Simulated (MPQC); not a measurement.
**A workflow on F**

Wanted: the energy (doublet F, ZAPT2/cc-pVDZ), then the energy (singlet CuF, MP2/aug-cc-pVDZ), then a single-point energy (doublet Cu, ZAPT2/aug-cc-pVDZ), then a single-point energy (doublet F, ZAPT2/aug-cc-pVDZ), then the energy (singlet CuF, MP2/aug-cc-pVTZ) of F and its partners. 

The results are computed with MPQC 2.3.1.

## 1. A single-point energy at ZAPT2/cc-pVDZ (run 1)

File input.in:

```
molecule<Molecule>: (
   symmetry = c1
   unit = angstrom
   { atoms geometry } = {
      F  [ 0.000000     0.000000     0.000000 ]
   }
)
basis<GaussianBasisSet>: (
   name = "cc-pVDZ"
   molecule = $:molecule
   basisdir = "."
   puream = yes
)
mpqc: (
   checkpoint = no
   savestate = no
   restart = no
   do_energy = yes
   do_gradient = no
   optimize = no
   mole<MBPT2>: (
      molecule = $:molecule
      basis = $:basis
      memory = 1000000000
      method = zapt
      nfzc = 1
      reference<HSOSHF>: (
         molecule = $:molecule
         basis = $:basis
         total_charge = 0
         multiplicity = 2
         memory = 1000000000
         print_evals = yes
         maxiter = 70
         value_accuracy = 1e-08
         guess_wavefunction<ExtendedHuckelWfn>: (
            molecule = $:molecule
            total_charge = 0
            multiplicity = 2
            basis<GaussianBasisSet>: (
               name = "STO-3G"
               molecule = $:molecule
            )
         )
      )
   )
)
```

The basis set cc-pVDZ is read from a file made from the Basis Set Exchange's data (not shown).

Run with:

```console
$ mpqc input.in > input.out
```

The program printed, shortened:

```text
MPQC: Massively Parallel Quantum Chemistry
[...]
  HSOSSCF::init: total charge = 0
[...]
   npass  rest  nbasis  nshell  nfuncmax  ndocc  nsocc  nvir  nfzc  nfzv
[...]
  iter     1 energy =  -89.6565243312 delta = 4.83700e-01
[...]
  LUMO is     6   A =   1.396410
  total scf energy =  -99.3718619401
[...]
Value of the MolecularEnergy:  -99.5154354338
[...]
        symmetry = c1
[...]
```

Run time: 0.18 s. Hardware: 1 thread of Intel Xeon 6975P-C (Granite Rapids), shared host.

## 2. CuF: the energy at MP2/aug-cc-pVDZ (run 2)

Edit input.in of step 1 so:

```diff
@@ -4,3 +4,4 @@
    { atoms geometry } = {
-      F  [ 0.000000     0.000000     0.000000 ]
+      F  [ 0.730430    -0.261570     0.366750 ]
+      Cu [ -0.730430     0.261570    -0.366750 ]
    }
@@ -8,3 +9,3 @@
 basis<GaussianBasisSet>: (
-   name = "cc-pVDZ"
+   name = "aug-cc-pVDZ"
    molecule = $:molecule
@@ -24,5 +25,5 @@
       memory = 1000000000
-      method = zapt
-      nfzc = 1
-      reference<HSOSHF>: (
+      method = mp
+      nfzc = 6
+      reference<CLHF>: (
          molecule = $:molecule
@@ -30,3 +31,2 @@
          total_charge = 0
-         multiplicity = 2
          memory = 1000000000
@@ -38,3 +38,3 @@
             total_charge = 0
-            multiplicity = 2
+            multiplicity = 1
             basis<GaussianBasisSet>: (
```

The basis set aug-cc-pVDZ is read from a file made from the Basis Set Exchange's data (not shown).

Run with:

```console
$ mpqc input.in > input.out
```

The program printed:

```text
MPQC: Massively Parallel Quantum Chemistry
                                   Version 2.3.1

  Using IntegralV3 by default for molecular integrals evaluation

  CLSCF::init: total charge = 0

  docc = [ 19 ]
  nbasis = 82

  Molecular formula CuF

  The following keywords in "input.in" were ignored:
    mpqc:mole:reference:guess_wavefunction:multiplicity

  MPQC options:
    matrixkit     = <ReplSCMatrixKit>
    restart       = no
    checkpoint    = no
    savestate     = no
    do_energy     = yes
    do_gradient   = no
    optimize      = no
    write_pdb     = no
    print_mole    = yes
    print_timings = yes

    Using symmetric orthogonalization.
  n(basis):            82
  Maximum orthogonalization residual = 4.74827
  Minimum orthogonalization residual = 0.00100599
  Using symmetric orthogonalization.
  n(basis):            82
  Maximum orthogonalization residual = 4.74827
  Minimum orthogonalization residual = 0.00100599

  Entered memgrp based MP2 routine
  Static memory used per node:    69536 Bytes
  Minimum memory required:        1526352 Bytes
  Batch size:                     13
   npass  rest  nbasis  nshell  nfuncmax
    1      0     82       19       12
   nocc   nvir   nfzc   nfzv
    19     63     6      0

  SCF::compute: energy accuracy = 1.0000000e-08

  nuclear repulsion energy =   80.4709876038

  integral intermediate storage = 3536110 bytes
  integral cache = 996409442 bytes
  Projecting guess wavefunction into the present basis set
      Using symmetric orthogonalization.
      n(basis):            23
      Maximum orthogonalization residual = 1.63002
      Minimum orthogonalization residual = 0.431987
      docc = [ 19]
      socc = [ 0]

      Projecting the guess density.

        The number of electrons in the guess density = 38
        The number of electrons in the projected density = 37.6722

  Beginning iterations.  Basis is aug-cc-pVDZ.
  iter     1 energy = -1554.0094804648 delta = 3.00275e-01
  iter     2 energy = -1710.7033214905 delta = 4.51507e-01
  iter     3 energy = -1731.5189046546 delta = 4.89182e-01
  iter     4 energy = -1717.9454648731 delta = 2.05790e-01
  iter     5 energy = -1736.8500816954 delta = 1.90822e-01
  iter     6 energy = -1738.3510611647 delta = 4.01380e-02
  iter     7 energy = -1738.3529502831 delta = 1.89542e-02
  iter     8 energy = -1738.4242411423 delta = 8.80445e-03
  iter     9 energy = -1738.4273276041 delta = 1.83103e-03
  iter    10 energy = -1738.4277090338 delta = 6.82701e-04
  iter    11 energy = -1738.4277807673 delta = 3.18449e-04
  iter    12 energy = -1738.4278299574 delta = 4.20729e-04
  iter    13 energy = -1738.4278332358 delta = 6.09520e-05
  iter    14 energy = -1738.4278367448 delta = 1.35893e-04
  iter    15 energy = -1738.4278368268 delta = 1.94681e-05
  iter    16 energy = -1738.4278368320 delta = 6.22316e-06
```

It took 2.5 min on 1 thread of Intel Xeon 6975P-C (Granite Rapids), shared host.

Time ran out before the run finished.

Runs 3 to 4 aren't shown in full; the table further down has their settings and results.

## 3. CuF: the energy at MP2/aug-cc-pVTZ (run 5)

Edit input.in of step 2 so:

```diff
@@ -9,3 +9,3 @@
 basis<GaussianBasisSet>: (
-   name = "aug-cc-pVDZ"
+   name = "aug-cc-pVTZ"
    molecule = $:molecule
```

The basis set aug-cc-pVTZ is read from a file made from the Basis Set Exchange's data (not shown).

Run with:

```console
$ mpqc input.in > input.out
```

The program printed:

```text
MPQC: Massively Parallel Quantum Chemistry
                                   Version 2.3.1

  Using IntegralV3 by default for molecular integrals evaluation

  CLSCF::init: total charge = 0

  docc = [ 19 ]
  nbasis = 139

  Molecular formula CuF

  The following keywords in "input.in" were ignored:
    mpqc:mole:reference:guess_wavefunction:multiplicity

  MPQC options:
    matrixkit     = <ReplSCMatrixKit>
    restart       = no
    checkpoint    = no
    savestate     = no
    do_energy     = yes
    do_gradient   = no
    optimize      = no
    write_pdb     = no
    print_mole    = yes
    print_timings = yes

    Using symmetric orthogonalization.
  n(basis):           139
  Maximum orthogonalization residual = 5.16655
  Minimum orthogonalization residual = 0.000199002
  Using symmetric orthogonalization.
  n(basis):           139
  Maximum orthogonalization residual = 5.16655
  Minimum orthogonalization residual = 0.000199002

  Entered memgrp based MP2 routine
  Static memory used per node:    187928 Bytes
  Minimum memory required:        4202712 Bytes
  Batch size:                     13
   npass  rest  nbasis  nshell  nfuncmax
    1      0     139      27       15
   nocc   nvir   nfzc   nfzv
    19     120    6      0

  SCF::compute: energy accuracy = 1.0000000e-08

  nuclear repulsion energy =   80.4709876038

  integral intermediate storage = 14929658 bytes
  integral cache = 984914662 bytes
  Projecting guess wavefunction into the present basis set
      Using symmetric orthogonalization.
      n(basis):            23
      Maximum orthogonalization residual = 1.63002
      Minimum orthogonalization residual = 0.431987
      docc = [ 19]
      socc = [ 0]

      Projecting the guess density.

        The number of electrons in the guess density = 38
        The number of electrons in the projected density = 37.9176

  Beginning iterations.  Basis is aug-cc-pVTZ.
  iter     1 energy = -1549.4485103015 delta = 1.42433e-01
  iter     2 energy = -1702.2780023231 delta = 3.86043e-01
  iter     3 energy = -1688.8133506200 delta = 2.02224e-01
  iter     4 energy = -1737.5530683165 delta = 6.18244e-01
  iter     5 energy = -1728.1027166653 delta = 5.58196e-02
  iter     6 energy = -1722.6109917908 delta = 1.45878e-01
  iter     7 energy = -1723.0487642003 delta = 2.62364e-03
  iter     8 energy = -1724.5919183625 delta = 6.87060e-03
  iter     9 energy = -1726.5914870417 delta = 1.26625e-02
  iter    10 energy = -1734.1067367400 delta = 6.13121e-02
  iter    11 energy = -1720.9741921343 delta = 1.67425e-01
  iter    12 energy = -1736.7657063664 delta = 1.52848e-01
  iter    13 energy = -1737.8090591587 delta = 2.22897e-02
  iter    14 energy = -1738.1643208423 delta = 6.42922e-03
  iter    15 energy = -1738.4392548808 delta = 1.23925e-02
  iter    16 energy = -1738.4411914287 delta = 3.87075e-03
  iter    17 energy = -1738.4517089434 delta = 1.83869e-03
  iter    18 energy = -1738.4523213703 delta = 4.73798e-04
  iter    19 energy = -1738.4523947907 delta = 1.45325e-04
  iter    20 energy = -1738.4524553270 delta = 1.34165e-04
  iter    21 energy = -1738.4524944017 delta = 1.66600e-04
  iter    22 energy = -1738.4525049895 delta = 1.16691e-04
```

It took 10 min on 1 thread of Intel Xeon 6975P-C (Granite Rapids), shared host.

The run was cut off at its time limit.

## 4. All runs side by side

```
run              level  frozen core orbitals  partner  energy (Eh)  wall time
  1      ZAPT2/cc-pVDZ                     1    atoms   -99.515435     0.18 s
  2    MP2/aug-cc-pVDZ                     6     base      timeout    2.5 min
  3  ZAPT2/aug-cc-pVDZ                     5    atoms      timeout       99 s
  4  ZAPT2/aug-cc-pVDZ                     1    atoms   -99.535130     0.22 s
  5    MP2/aug-cc-pVTZ                     6     base      timeout     10 min
```

## 5. Outcome

```
                                                 quantity         value
                              F atom, run 4: total energy  -99.53513 Eh
F atom, run 4: correlation energy (1 core orbital frozen)    -158.1 mEh
```

In words: All runs together took 15 min, the longest 10 min. 3 of the 5 runs gave no usable result.
